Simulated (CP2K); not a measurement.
# GFN1-xTB run of C3H5BF (SMILES B/C([CH2])=C\F), part 2 of 2

CP2K 2026.2. The steps go on from the part before.

## Step 3: The distorted shape, same level

File molecule.xyz:

```xyz
10

B     -1.339457     0.010429    -0.860355
C     -0.019752    -0.029186    -0.082536
C     -0.033329    -0.519110     1.453721
C      1.236033     0.530473    -0.516485
F      1.313192     1.000904    -1.718962
H     -2.295946    -0.447270    -0.380384
H     -1.323746     0.302925    -1.784315
H     -0.846219    -0.848090     1.788873
H      1.110618    -0.469870     1.958954
H      2.124244     0.538009     0.097306
```

File calc.inp:

```
&GLOBAL
   PROJECT_NAME calc
   RUN_TYPE ENERGY_FORCE
   PRINT_LEVEL MEDIUM
&END GLOBAL

&FORCE_EVAL
   METHOD QS
   &DFT
      CHARGE 0
      MULTIPLICITY 2
      UKS T
      &QS
         METHOD XTB
         EPS_DEFAULT 1.0E-10
         &XTB
            GFN_TYPE TBLITE
            &TBLITE
               METHOD GFN1
            &END TBLITE
            CHECK_ATOMIC_CHARGES F
         &END XTB
      &END QS
      &POISSON
         PERIODIC NONE
         POISSON_SOLVER ANALYTIC
      &END POISSON
      # SCF settings
      &SCF
         SCF_GUESS ATOMIC
         EPS_SCF 1.0E-06
         MAX_SCF 150
         ADDED_MOS 2
         &DIAGONALIZATION
            ALGORITHM STANDARD
         &END DIAGONALIZATION
         &MIXING
            METHOD DIRECT_P_MIXING
            ALPHA 0.4
         &END MIXING
         &SMEAR ON
            METHOD FERMI_DIRAC
            ELECTRONIC_TEMPERATURE [K] 300
         &END SMEAR
      &END SCF
      # extra output
      &PRINT
         &MOMENTS
            PERIODIC F
            REFERENCE COM
            MAX_MOMENT 1
         &END MOMENTS
         &MO ON
            ENERGIES T
            OCCUPATION_NUMBERS T
            NDIGITS 6
            &EACH
               QS_SCF 0
            &END EACH
            ADD_LAST NUMERIC
         &END MO
         &HIRSHFELD OFF
         &END HIRSHFELD
      &END PRINT
   &END DFT
   &SUBSYS
      &CELL
         ABC [angstrom] 20.4 17.8 19.7
         PERIODIC NONE
      &END CELL
      &TOPOLOGY
         COORD_FILE_NAME molecule.xyz
         COORD_FILE_FORMAT XYZ
         &CENTER_COORDINATES
         &END CENTER_COORDINATES
      &END TOPOLOGY
   &END SUBSYS
   &PRINT
      &FORCES ON
      &END FORCES
   &END PRINT
&END FORCE_EVAL
```

On the command line:

```sh
$ OMP_NUM_THREADS=1 cp2k.psmp calc.inp > calc.out
```

The program printed:

```text
CP2K| version string:                                       CP2K version 2026.2
 CP2K| Input file name                                                  calc.inp

 GLOBAL| Basis set file name                                           BASIS_SET
 GLOBAL| Potential file name                                           POTENTIAL
 GLOBAL| Coordinate file name                                       molecule.xyz
 GLOBAL| Method name                                                        CP2K
 GLOBAL| Project name                                                       calc
 GLOBAL| Run type                                                   ENERGY_FORCE
 GLOBAL| FFT library                                                       FFTW3
 GLOBAL| Diagonalization library                                       ScaLAPACK
 GLOBAL| Global print level                                               MEDIUM
 GLOBAL| Total number of message passing processes                             1
 GLOBAL| Number of threads for this process                                    1
 GLOBAL| CPU model name                                                  UNKNOWN

 CELL| Volume [angstrom^3]:                                          7153.464000
 CELL| Vector a [angstrom]:      20.400     0.000     0.000   |a| =    20.400000
 CELL| Vector b [angstrom]:       0.000    17.800     0.000   |b| =    17.800000
 CELL| Vector c [angstrom]:       0.000     0.000    19.700   |c| =    19.700000
 CELL| Angle (b,c), alpha [degree]:                                    90.000000
 CELL| Angle (a,c), beta  [degree]:                                    90.000000
 CELL| Angle (a,b), gamma [degree]:                                    90.000000
 CELL| Numerically orthorhombic:                                             YES
 CELL| Periodicity                                                          NONE

 GENERATE|  Preliminary Number of Bonds generated:                             0
 GENERATE|  Achieved consistency in connectivity generation.

                  #####   #####        #     #   #     #       #
                 #     # #     #      #    ##### #     #   # #####  ####
                 #     # #           #       #   ###   #       #   #    #
                 #     #  #####     #        #   #  #  #   #   #   ######
                 #   # #       #   #         #   #   # #   #   #   #
                 #    #  #     #  #          #   #  #  # # #   #    #   #
                  #### #  #####  #           #   ###   ##  #   #     ###

                                   GFN1-xTB
                                 Version 0.0

 xTB| Parameter file                                             xTB1_parameters
 xTB| Basis expansion STO-NG                                                   6
 xTB| Basis expansion STO-NG for Hydrogen                                      4
 xTB| Repulsive pair potential accuracy                               0.1000E-09
 xTB| Repulsive enhancement factor                                      0.000000
 xTB| Halogen interaction potential                                            T
 xTB| Halogen interaction potential cutoff radius                         20.000
 xTB| Nonbonded interactions                                                   F
 xTB| vdW potential type:                                              DFTD3(BJ)
 xTB| D3 Dispersion: Parameter                                         dftd3.dat
 xTB| Huckel constants ks kp kd                        1.850     2.250     2.000
 xTB| Huckel constants ksp k2sh                                  2.080     2.850
 xTB| Mataga-Nishimoto exponent                                            2.000
 xTB| Repulsion potential exponent                                         1.500
 xTB| Coordination number scaling kcn(s) kcn(p) kc     0.006    -0.003    -0.005
 xTB| Electronegativity scaling                                           -0.007
 xTB| Halogen potential scaling kxr kx2                          1.300     0.440
 xTB| SCC mixer:                                                       AUTO
 xTB| tblite accuracy:                                                 1.000E+00
 xTB| tblite SCC mixer damping:                                            0.400
 xTB| tblite SCC mixer iterations:                                           250
 xTB| tblite SCC mixer memory:                                               250
 xTB| tblite SCC mixer solver:                                         GVD
 xTB| tblite SCC mixer omega0:                                         1.000E-02
 xTB| tblite SCC mixer min weight:                                     1.000E+00
 xTB| tblite SCC mixer max weight:                                     1.000E+05
 xTB| tblite SCC mixer weight factor:                                  1.000E-02

 ATOMIC KIND INFORMATION

  1. Atomic kind: B                                     Number of atoms:       1

     Orbital Basis Set                                                 B _STO-6G

       Number of orbital shell sets:                                           2
       Number of orbital shells:                                               2
       Number of primitive Cartesian functions:                               12
       Number of Cartesian basis functions:                                    4
       Number of spherical basis functions:                                    4
       Norm type:                                                              3

     AE Potential information for                                          Boron
       Gaussian exponent of the core charge distribution:               2.974420
       Electronic configuration (s p d ...):                       2   1   0   0

[... 124 lines left out ...]
  Step     Update method      Time    Convergence         Total energy    Change
  ------------------------------------------------------------------------------
     1 TBLite/Diag 0.40E+00    0.0     0.54204187       -14.9726231023 -1.50E+01
     2 TBLite/Diag 0.40E+00    0.0     0.66301389       -15.1568955660 -1.84E-01
     3 TBLite/Diag 0.40E+00    0.0     0.26426688       -15.3681054398 -2.11E-01
     4 TBLite/Diag 0.40E+00    0.0     0.01321985       -15.3692078621 -1.10E-03
     5 TBLite/Diag 0.40E+00    0.0     0.00388341       -15.3694433426 -2.35E-04
     6 TBLite/Diag 0.40E+00    0.0     0.01766812       -15.3698892170 -4.46E-04
     7 TBLite/Diag 0.40E+00    0.0     0.00378314       -15.3699047861 -1.56E-05
     8 TBLite/Diag 0.40E+00    0.0     0.00158703       -15.3699053385 -5.52E-07
     9 TBLite/Diag 0.40E+00    0.0     0.00182723       -15.3699065639 -1.23E-06
    10 TBLite/Diag 0.40E+00    0.0     0.00037708       -15.3699069802 -4.16E-07
    11 TBLite/Diag 0.40E+00    0.0     0.00020259       -15.3699070325 -5.23E-08
    12 TBLite/Diag 0.40E+00    0.0     0.00008131       -15.3699070334 -8.79E-10
    13 TBLite/Diag 0.40E+00    0.0     0.00002958       -15.3699070346 -1.18E-09
    14 TBLite/Diag 0.40E+00    0.0     0.00000454       -15.3699070346 -2.84E-11
    15 TBLite/Diag 0.40E+00    0.0     0.00000649       -15.3699070346 -1.10E-11
    16 TBLite/Diag 0.40E+00    0.0     0.00000218       -15.3699070346 -5.75E-12
    17 TBLite/Diag 0.40E+00    0.0     0.00000022       -15.3699070346 -1.78E-15

  *** SCF run converged in    17 steps ***

  Core Hamiltonian energy:                                    -15.57882649040286
  Repulsive potential energy:                                   0.20943827571977
  Electrostatic energy:                                         0.01432571870145
  Self-consistent dispersion energy:                            0.00000000000000
  Non-self consistent dispersion energy:                       -0.00284159998646
  Correction for halogen bonding:                               0.00000000000000
  Electronic entropic energy:                                  -0.00000000115341
  Fermi energy:                                                -0.36464692100593

  Total energy:                                               -15.36990703461399
  Total energy (extrapolated to T->0):                        -15.36990703403728

 MULLIKEN POPULATION ANALYSIS

 # Atom  Element  Kind  Atomic population (alpha,beta)   Net charge  Spin moment
      1   B          1           1.403747     1.409454     0.186799    -0.005707
      2   C          2           1.983287     2.136313    -0.119600    -0.153026
      3   C          2           2.513196     1.570274    -0.083470     0.942922
[... 6 lines of this table left out ...]
     10   H          4           0.470455     0.489443     0.040102    -0.018987
 # Total charge and spin        14.000000    13.000000     0.000000

 TB_DIPOLE| Dipole type                                             non-periodic
 TB_DIPOLE| Ref. Point [Bohr]      20.06222792      17.15359947      17.64899148
 TB_DIPOLE| Moment [a.u.]           0.20892976      -0.08322495       0.44010583
 TB_DIPOLE| Moment [Debye]          0.53104644      -0.21153670       1.11863733
 TB_DIPOLE| Derivative [a.u.]       0.00000000       0.00000000       0.00000000

 MO| ALPHA EIGENVALUES AND OCCUPATION NUMBERS
 MO|
 MO|  Index      Eigenvalue [a.u.]        Eigenvalue [eV]             Occupation
 MO|      1              -0.890995             -24.245220               1.000000
 MO|      2              -0.671992             -18.285845               1.000000
 MO|      3              -0.638622             -17.377799               1.000000
[... 26 lines of this table left out ...]
 MO|     30               1.022959              27.836133               0.000000
 MO| Sum:                                                              14.000000
 MO| E(Fermi):           -0.364647 a.u.         -9.922547 eV

 MO| BETA EIGENVALUES AND OCCUPATION NUMBERS
 MO|
 MO|  Index      Eigenvalue [a.u.]        Eigenvalue [eV]             Occupation
 MO|      1              -0.887264             -24.143672               1.000000
 MO|      2              -0.665501             -18.109196               1.000000
 MO|      3              -0.630116             -17.146341               1.000000
[... 11 lines of this table left out ...]
 MO|     15              -0.310274              -8.442979               0.000000
 MO| Sum:                                                              13.000000
 MO| E(Fermi):           -0.364647 a.u.         -9.922547 eV

 ENERGY| Total FORCE_EVAL ( QS ) energy [hartree]            -15.369907034613986

 FORCES| Atomic forces [hartree/bohr]
 FORCES|   Atom     x               y               z               |f|
 FORCES|      1  1.39515234E-02 -5.83824647E-02  1.62589885E-01   1.73316554E-01
 FORCES|      2  5.08081761E-02  2.65013058E-03  7.81491695E-02   9.32512019E-02
 FORCES|      3  1.90703158E-01  8.25982292E-02 -1.22873818E-01   2.41429362E-01
[... 7 lines of this table left out ...]
 FORCES| Sum     0.00000000E+00 -8.45677695E-17 -2.21177243E-16
 FORCES| Total atomic force                                       2.36793329E-16

 MEMORY| Estimated peak process memory [MiB]                                 144

 -------------------------------------------------------------------------------
 ----                             MULTIGRID INFO                            ----
 -------------------------------------------------------------------------------
 total grid count     :          2256              cutoff [a.u.]            1.00

 -------------------------------------------------------------------------------
 -                                                                             -
 -                                T I M I N G                                  -
 -                                                                             -
 -------------------------------------------------------------------------------
 SUBROUTINE                       CALLS  ASD         SELF TIME        TOTAL TIME
                                MAXIMUM       AVERAGE  MAXIMUM  AVERAGE  MAXIMUM
 CP2K                                 1  1.0    0.004    0.004    0.097    0.097
 qs_forces                            1  2.0    0.000    0.000    0.082    0.082
 qs_energies                          1  3.0    0.000    0.000    0.076    0.076
 scf_env_do_scf                       1  4.0    0.000    0.000    0.069    0.069
 scf_env_do_scf_inner_loop           17  5.0    0.003    0.003    0.069    0.069
 qs_scf_new_mos                      17  6.0    0.000    0.000    0.058    0.058
 cp_dbcsr_plus_fm_fm_t               38  7.9    0.001    0.001    0.035    0.035
 calculate_dm_sparse                 36  7.0    0.000    0.000    0.034    0.034
 dbcsr_multiply_generic              38  8.9    0.001    0.001    0.026    0.026
 make_m2s                            76  9.9    0.001    0.001    0.013    0.013
 copy_dbcsr_to_fm                    68  7.4    0.001    0.001    0.013    0.013
 dbcsr_complete_redistribute        143  9.2    0.006    0.006    0.011    0.011
 qs_diis_b_step                      16  7.0    0.000    0.000    0.010    0.010
 eigensolver                         35  7.0    0.002    0.002    0.009    0.009
 qs_init_subsys                       1  2.0    0.002    0.002    0.008    0.008
 -------------------------------------------------------------------------------

 -------------------------------------------------------------------------------
```

It took 0.51 s on 1 thread of Arm Neoverse N1, shared host; peak memory 0.14 GiB.

## Step 4: Summary of results

The summary covers parts 1 to 2.

At GFN1-xTB:

| quantity | value |
| --- | --- |
| first shape: total energy | -15.46159 Eh |
| first shape: dipole moment (from atomic charges alone) | 1.64 D |
| first shape: HOMO energy (highest over α and β) | -10.25 eV |
| first shape: LUMO energy (lowest over α and β) | -9.56 eV |
| first shape: largest force on an atom | 0.641 eV/Å |
| distorted shape: total energy | -15.36991 Eh |
| distorted shape: dipole moment (from atomic charges alone) | 1.26 D |
| distorted shape: HOMO energy (highest over α and β) | -10.37 eV |
| distorted shape: LUMO energy (lowest over α and β) | -9.48 eV |
| distorted shape: largest force on an atom | 12.415 eV/Å |
| energy change with the atoms displaced | 2.495 eV |

**Reading.** With the atoms displaced the energy rises by 2.49 eV (241 kJ/mol). The first shape isn't relaxed at this level, so the change isn't measured from a minimum. The largest force (first shape) is 0.64 eV/Å: the shape isn't a stationary point for this species at this level. The dipole (first shape) comes from point charges on the atoms alone, without atomic dipoles, so it is partial. The dipole (distorted shape) comes from point charges on the atoms alone, without atomic dipoles, so it is partial.
